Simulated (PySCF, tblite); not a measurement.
# C₆H₈NPSe: geometry, infrared bands and NMR shifts

What infrared bands and NMR shifts should C₆H₈NPSe (`C[P@H](=[Se])c1ccccn1`) show?

The runs use tblite 0.8.0 and PySCF 2.14.0, with density-fitted response routines of our own; the level of theory stands in each step. All values are computed, except where a source is named. Atoms count from 0, in the outputs and in this text.

### Step 1. Starting geometry

17 atoms, charge 0, multiplicity 1; geometry from: force field or distance geometry start.

Bonds of the start (Å): C0–P1 1.81, P1–Se2 2.13, P1–C3 1.78, C3–C4 1.40, C4–C5 1.40, C5–C6 1.38, C6–C7 1.39, C7–N8 1.33, N8–C3 1.34, C0–H9 1.11, C0–H10 1.10, C0–H11 1.12, P1–H12 1.41, C4–H13 1.08, C5–H14 1.07, C6–H15 1.09, C7–H16 1.07.

### Step 2. Optimising the geometry with GFN2-xTB

What the job is given:

```
{"job": {"kind": "relax", "xc": "GFN2-xTB", "basis": "xTB"}, "charge": 0, "multiplicity": 1}
C      2.619200    -0.782800    -0.207900
P      1.668200     0.748800    -0.109300
Se     2.693700     1.894500     1.363200
C     -0.083000     0.500200     0.112800
C     -0.512400    -0.741000     0.598300
C     -1.880900    -0.958300     0.768000
C     -2.773600     0.054700     0.475800
C     -2.297400     1.271800     0.017000
N     -0.991900     1.451000    -0.150500
H      3.601400    -0.675100     0.300800
H      2.140500    -1.661800     0.250800
H      2.744800    -1.061700    -1.288100
H      1.890700     1.447100    -1.311800
H      0.190700    -1.533800     0.817800
H     -2.179700    -1.919400     1.139700
H     -3.842000    -0.074300     0.616700
H     -2.995300     2.052200    -0.209800
```

Started as:

```console
OMP_NUM_THREADS=1 python probes_run.py task.json out
```

This one command runs all jobs of the session in turn.

The log of the run:

```text
step      E/eV     max force
  0    -694.75219    2.595
  1    -694.95012    0.916
  2    -694.99831    0.638
  3    -695.03403    0.666
  4    -695.07924    0.559
  5    -695.10257    0.425
  6    -695.11649    0.350
  7    -695.12948    0.416
  8    -695.14805    0.391
  9    -695.17063    0.427
 10    -695.19066    0.374
 11    -695.20345    0.278
 12    -695.21337    0.245
 13    -695.22251    0.290
 14    -695.23054    0.302
 15    -695.23712    0.209
 16    -695.24200    0.130
 17    -695.24561    0.135
 18    -695.24861    0.126
 19    -695.25154    0.151
 20    -695.25474    0.171
 21    -695.25835    0.170
 22    -695.26228    0.201
 23    -695.26609    0.156
 24    -695.26923    0.129
 25    -695.27152    0.131
 26    -695.27346    0.120
 27    -695.27589    0.132
 28    -695.27974    0.224
 29    -695.28560    0.258
 30    -695.29157    0.163
 31    -695.29519    0.135
 32    -695.29802    0.117
 33    -695.30091    0.193
 34    -695.30417    0.184
 35    -695.30727    0.119
 36    -695.30968    0.115
 37    -695.31155    0.112
 38    -695.31331    0.137
 39    -695.31492    0.093
 40    -695.31655    0.103
 41    -695.31781    0.093
 42    -695.31970    0.130
 43    -695.32125    0.126
 44    -695.32367    0.128
 45    -695.32597    0.122
 46    -695.32819    0.101
 47    -695.32989    0.117
 48    -695.33120    0.120
 49    -695.33289    0.135
 50    -695.33501    0.126
 51    -695.33868    0.109
 52    -695.34066    0.092
 53    -695.34305    0.098
 54    -695.34466    0.088
 55    -695.34611    0.092
 56    -695.34710    0.061
 57    -695.34789    0.095
 58    -695.34866    0.081
 59    -695.34972    0.070
 60    -695.35068    0.088
 61    -695.35192    0.095
 62    -695.35314    0.084
 63    -695.35423    0.069
 64    -695.35517    0.078
 65    -695.35609    0.080
 66    -695.35703    0.107
 67    -695.35792    0.100
 68    -695.35873    0.060
 69    -695.35946    0.057
 70    -695.36010    0.050
 71    -695.36058    0.050
 72    -695.36089    0.044
 73    -695.36114    0.044
 74    -695.36145    0.045
 75    -695.36191    0.069
 76    -695.36255    0.075
 77    -695.36329    0.063
 78    -695.36404    0.065
 79    -695.36469    0.056
 80    -695.36536    0.068
 81    -695.36596    0.056
 82    -695.36650    0.053
 83    -695.36693    0.041
 84    -695.36731    0.048
 85    -695.36767    0.049
 86    -695.36809    0.049
 87    -695.36851    0.048
 88    -695.36891    0.039
 89    -695.36916    0.035
 90    -695.36939    0.033
 91    -695.36960    0.032
 92    -695.36979    0.037
 93    -695.37000    0.032
 94    -695.37019    0.027
 95    -695.37036    0.029
 96    -695.37050    0.025
 97    -695.37062    0.021
 98    -695.37073    0.021
 99    -695.37082    0.021
100    -695.37089    0.021
101    -695.37097    0.025
102    -695.37109    0.030
103    -695.37132    0.050
104    -695.37168    0.058
105    -695.37206    0.054
106    -695.37234    0.047
107    -695.37255    0.048
108    -695.37280    0.054
109    -695.37329    0.079
110    -695.37409    0.093
111    -695.37517    0.079
112    -695.37634    0.077
113    -695.37720    0.106
114    -695.37730    0.149
115    -695.37840    0.075
116    -695.37885    0.065
117    -695.37958    0.082
118    -695.38038    0.090
119    -695.38184    0.110
120    -695.38375    0.130
121    -695.38506    0.190
122    -695.38792    0.128
123    -695.38926    0.086
124    -695.39026    0.081
125    -695.39098    0.110
126    -695.39047    0.147
127    -695.39197    0.043
128    -695.39235    0.058
129    -695.39292    0.068
130    -695.39321    0.053
131    -695.39359    0.045
132    -695.39410    0.048
133    -695.39463    0.050
134    -695.39498    0.068
135    -695.39541    0.065
136    -695.39615    0.070
137    -695.39714    0.099
138    -695.39857    0.096
139    -695.40014    0.140
140    -695.40062    0.180
141    -695.40214    0.116
142    -695.40334    0.080
143    -695.40435    0.092
144    -695.40520    0.081
145    -695.40716    0.056
146    -695.40651    0.150
147    -695.40799    0.119
148    -695.40856    0.068
149    -695.40922    0.046
150    -695.40963    0.050
151    -695.41025    0.060
152    -695.41117    0.052
153    -695.41140    0.065
154    -695.41183    0.054
155    -695.41202    0.069
156    -695.41227    0.047
157    -695.41245    0.056
158    -695.41257    0.035
159    -695.41269    0.032
160    -695.41283    0.030
161    -695.41290    0.022
162    -695.41297    0.025
163    -695.41304    0.023
164    -695.41310    0.020
165    -695.41313    0.015
166    -695.41315    0.011
167    -695.41316    0.009
```

The steps of the relaxation: (not every step is listed)

```
step  energy from step 0 (eV)  largest force (eV/Å)
   0                   0.0000                2.5951
   1                  -0.1979                0.9159
   2                  -0.2461                0.6379
   3                  -0.2818                0.6659
   4                  -0.3270                0.5588
   5                  -0.3504                0.4255
   6                  -0.3643                0.3496
   7                  -0.3773                0.4156
   8                  -0.3959                0.3910
  23                  -0.5139                0.1557
  38                  -0.5611                0.1375
  53                  -0.5909                0.0981
  68                  -0.6065                0.0598
  83                  -0.6147                0.0407
  98                  -0.6185                0.0212
 113                  -0.6250                0.1057
 128                  -0.6402                0.0581
 143                  -0.6522                0.0920
 158                  -0.6604                0.0351
 162                  -0.6608                0.0254
 163                  -0.6608                0.0232
 164                  -0.6609                0.0197
 165                  -0.6609                0.0146
 166                  -0.6610                0.0106
 167                  -0.6610                0.0091
```

Close pairs (by a distance rule), those that changed most:

```
  bond  before (Å)  after (Å)  change (Å)
P1–Se2       2.129      2.080      -0.049
 P1–C3       1.783      1.821      +0.038
C0–H11       1.123      1.088      -0.034
 C0–H9       1.111      1.090      -0.021
 C0–P1       1.806      1.827      +0.021
 C3–C4       1.400      1.385      -0.015
 C3–N8       1.341      1.327      -0.015
P1–H12       1.408      1.397      -0.011
```

The final coordinates are the input of the step that follows.

### Step 3. Infrared spectrum with GFN2-xTB

What the job is given:

```
{"job": {"kind": "ir", "xc": "GFN2-xTB", "basis": "xTB"}, "charge": 0, "multiplicity": 1}
C      2.458456    -0.262221    -0.970161
P      1.806034     0.472334     0.570044
Se     2.719386    -0.125265     2.340789
C      0.007267     0.204322     0.484499
C     -0.711168    -0.410960     1.496077
C     -2.079542    -0.551911     1.322821
C     -2.653890    -0.075323     0.155011
C     -1.835899     0.526237    -0.793574
N     -0.533239     0.665076    -0.636332
H      3.489567     0.066386    -1.099162
H      2.445527    -1.347956    -0.867730
H      1.847376     0.046141    -1.816212
H      1.871469     1.834717     0.268505
H     -0.199662    -0.757299     2.382368
H     -2.683835    -1.021365     2.085283
H     -3.714663    -0.165362    -0.019462
H     -2.240182     0.914481    -1.719396
```

The log of the run:

```text
mode    cm-1     km/mol
  1      24.2      4.79
  2      85.8      4.94
  3     102.5      1.29
  4     163.7      0.06
  5     166.5      0.11
  6     222.2      6.19
  7     233.4      4.72
  8     359.5      3.83
  9     377.4     10.39
 10     420.4      3.77
 11     506.9     22.99
 12     592.5      3.03
 13     688.0      7.88
 14     703.2      1.51
 15     721.9     15.14
 16     746.0     52.84
 17     760.7     81.49
 18     805.5     42.86
 19     857.6    291.46
 20     894.4      0.28
 21     919.4      0.39
 22     936.2      0.17
 23     937.0    131.47
 24     998.9     13.53
 25    1084.0      1.37
 26    1105.7     23.87
 27    1145.7      2.42
 28    1161.6      0.01
 29    1237.9      0.72
 30    1293.6     12.34
 31    1293.9     13.35
 32    1394.3     18.94
 33    1402.2      6.88
 34    1417.0      2.15
 35    1420.7      0.34
 36    1558.6      9.78
 37    1569.1     29.46
 38    2222.7    213.71
 39    2986.9      3.63
 40    2993.1      2.93
 41    3011.1      3.17
 42    3059.6     23.93
 43    3074.3      4.05
 44    3083.3     14.95
 45    3100.5     33.69
```

The strongest bands and the atoms that carry them (share of the mass-weighted mode):

```
cm⁻¹  km/mol                                 atoms
 746    52.8  C0 17 %, H15 16 %, P1 14 %, H14 13 %
 761    81.5  P1 25 %, C0 22 %, H12 11 %, H10 10 %
 806    42.9                     H12 52 %, H9 12 %
 858   291.5  H11 25 %, H9 23 %, H12 21 %, C0 13 %
 937   131.5           H12 43 %, H10 21 %, C0 14 %
1569    29.5    C4 23 %, C6 22 %, C3 22 %, C7 19 %
2223   213.7                              H12 97 %
3100    33.7                              H15 84 %
```

### Step 4. Nuclear shieldings: PBE0/pcSseg-1

Settings changed since step 3:

```diff
@@ -1,2 +1,2 @@
-{"job": {"kind": "ir", "xc": "GFN2-xTB", "basis": "xTB"}, "charge": 0, "multiplicity": 1}
+{"job": {"kind": "nmr", "xc": "PBE0", "basis": "pcSseg-1"}, "charge": 0, "multiplicity": 1}
 C      2.458456    -0.262221    -0.970161
```

Level: GIAO PBE0/pcSseg-1 NMR shielding, non-relativistic, gas phase.

The log of the run:

```text
coarse grid: 69720 points
cycle   1  E = -3030.0134190602  dE =  5.927e-01  |g| = 7.331e-01  |ddm| = 4.248e+00
cycle   2  E = -3029.9916329130  dE =  2.179e-02  |g| = 5.653e-01  |ddm| = 1.577e+00
cycle   3  E = -3030.0512603591  dE = -5.963e-02  |g| = 2.858e-01  |ddm| = 1.236e+00
cycle   4  E = -3030.0724167811  dE = -2.116e-02  |g| = 6.647e-02  |ddm| = 4.490e-01
cycle   5  E = -3030.0732337606  dE = -8.170e-04  |g| = 2.909e-02  |ddm| = 9.035e-02
cycle   6  E = -3030.0734329875  dE = -1.992e-04  |g| = 5.822e-03  |ddm| = 3.088e-02
cycle   7  E = -3030.0734401725  dE = -7.185e-06  |g| = 2.031e-03  |ddm| = 7.689e-03
final grid: 146216 points
cycle   8  E = -3030.0734406039  dE =  1.700e-06  |g| = 3.363e-03  |ddm| = 6.109e-03
cycle   9  E = -3030.0734343004  dE =  6.304e-06  |g| = 6.094e-03  |ddm| = 9.219e-03
cycle  10  E = -3030.0734433079  dE = -9.007e-06  |g| = 4.601e-04  |ddm| = 6.078e-03
cycle  11  E = -3030.0734433646  dE = -5.679e-08  |g| = 7.214e-05  |ddm| = 5.925e-04
cycle  12  E = -3030.0734433656  dE = -9.190e-10  |g| = 2.026e-05  |ddm| = 9.841e-05
converged SCF energy = -3030.0734433656

GIAO shielding tensors (ppm)
atom      isotropic    diamagn.    paramagn.     s11        s22        s33       span
  0 C      162.620     254.741     -92.121    144.946    153.289    189.626     44.680
  1 P      316.255     964.117    -647.862    213.079    252.509    483.175    270.096
  2 Se    2293.667    3001.001    -707.334   2223.922   2312.772   2344.307    120.385
  3 C       26.155     263.956    -237.801    -71.002     10.914    138.555    209.557
  4 C       51.892     254.551    -202.659    -67.079     30.478    192.276    259.355
  5 C       43.969     252.431    -208.462    -70.716     20.809    181.814    252.530
  6 C       56.971     258.643    -201.671    -54.652     46.777    178.789    233.441
  7 C       32.790     250.683    -217.893    -74.598     26.157    146.810    221.408
  8 N      -89.515     333.550    -423.065   -402.809   -166.095    300.358    703.167
  9 H       29.707      27.234       2.473     25.318     27.869     35.933     10.615
 10 H       30.206      30.385      -0.179     27.023     28.606     34.989      7.966
 11 H       28.998      31.703      -2.705     22.468     28.043     36.483     14.015
 12 H       24.028      27.777      -3.749     18.931     21.542     31.610     12.679
 13 H       22.866      32.358      -9.492     17.082     19.929     31.586     14.504
 14 H       23.493      29.860      -6.367     19.822     23.481     27.177      7.355
 15 H       24.204      29.960      -5.757     21.212     24.185     27.214      6.002
 16 H       22.760      30.655      -7.896     18.273     23.592     26.414      8.141
```

Wall time 87 s (1 thread of AMD EPYC 7R43, shared host); peak memory 1.1 GiB.

The references, computed at this level on geometries of the same kind, shield at (ppm): 1H TMS 31.72, 13C TMS 186.9, 15N NH3 267.7, 31P H3PO4 318.4, 77Se Me2Se 1758. Their shielding less the atom's gives the shift. The references are single molecules in the gas phase, so shifts against H2O, NH3, PH3, H3PO4 or CFCl3 are not on the usual liquid scales and can be off by tens of ppm. Atoms listed in one row are averaged.

```
       atoms                                          environment  σ (ppm)  δ (ppm)
          C3  substituted aromatic carbon next to a ring nitrogen     26.2    160.8
          C7                  aromatic CH next to a ring nitrogen     32.8    154.1
          C5                                          aromatic CH     44.0    143.0
          C4                                          aromatic CH     51.9    135.0
          C6                                          aromatic CH     57.0    130.0
          C0                            methyl carbon bonded to P    162.6     24.3
         H16   hydrogen on an aromatic CH next to a ring nitrogen    22.76     8.96
         H13                           hydrogen on an aromatic CH    22.87     8.85
         H14                           hydrogen on an aromatic CH    23.49     8.22
         H12           hydrogen on a phosphorus bonded to 2 C, Se    24.03     7.69
         H15                           hydrogen on an aromatic CH    24.20     7.51
H9, H10, H11              hydrogen on a methyl carbon bonded to P    29.64     2.08
          P1                      phosphorus bonded to 2 C, Se, H    316.3      2.1
         Se2                                 selenium bonded to P     2294     -535
          N8                          pyridine-type ring nitrogen    -89.5    357.2
```

The run also stored atomic charges by several schemes (e):

```
atoms  Mulliken    IAO  Hirshfeld  ESP fit
   C0     -0.46  -0.65      -0.16    -0.18
   P1      0.57   0.90       0.30    -0.21
  Se2     -0.47  -0.57      -0.31    -0.30
   C3     -0.16  -0.10       0.01     0.72
   C4     -0.03  -0.16      -0.04    -0.52
   C5      0.00  -0.12      -0.02     0.22
   C6     -0.17  -0.17      -0.04    -0.53
   C7      0.16  -0.01       0.02     0.39
   N8     -0.44  -0.28      -0.14    -0.63
```

Mayer bond orders: C0–P1 0.97, P1–Se2 1.57, P1–C3 0.84, C3–C4 1.37, C4–C5 1.43, C5–C6 1.43, C6–C7 1.39, C7–N8 1.50, N8–C3 1.40.

Ring of atoms C3, C4, C5, C6, C7, N8: NICS(0) -7.2, NICS(1) -11.4, NICS(1)zz -28.1 ppm (means of both faces).

### Step 5. Summary of results

```
                                                              quantity                                        value
                             strongest single infrared mode (GFN2-xTB)                         858 cm⁻¹, 291 km/mol
                                          zero-point energy (GFN2-xTB)                                77.0 kcal/mol
                                13C shifts against TMS (PBE0/pcSseg-1)  160.8, 154.1, 143.0, 135.0, 130.0, 24.3 ppm
1H shifts against TMS (PBE0/pcSseg-1, means over atoms taken as alike)       8.96, 8.85, 8.22, 7.69, 7.51, 2.08 ppm
                              31P shifts against H3PO4 (PBE0/pcSseg-1)                                      2.1 ppm
                             77Se shifts against Me2Se (PBE0/pcSseg-1)                                     -535 ppm
                                15N shifts against NH3 (PBE0/pcSseg-1)                                    357.2 ppm
```

Relaxing lowered the energy by 0.661 eV in 167 steps; the close pair that moved most is P1–Se2, from 2.129 to 2.080 Å. No mode is imaginary among the 45: a minimum at this level. The strongest single mode, at 858 cm⁻¹, is carried by H11, H9, H12, C0. GFN2-xTB is a fitted tight-binding method: band positions and strengths are rough. Its intensities can rank the bands wrongly. At PBE0/pcSseg-1: The widest tensor belongs to N8: span 703 ppm, with a paramagnetic part of -423 ppm. NICS(1)zz of -28 ppm above the planar ring from C3 marks a diatropic (aromatic) ring current. Spin-orbit coupling is left out, which matters for shieldings and couplings at and beside the heavy atoms.
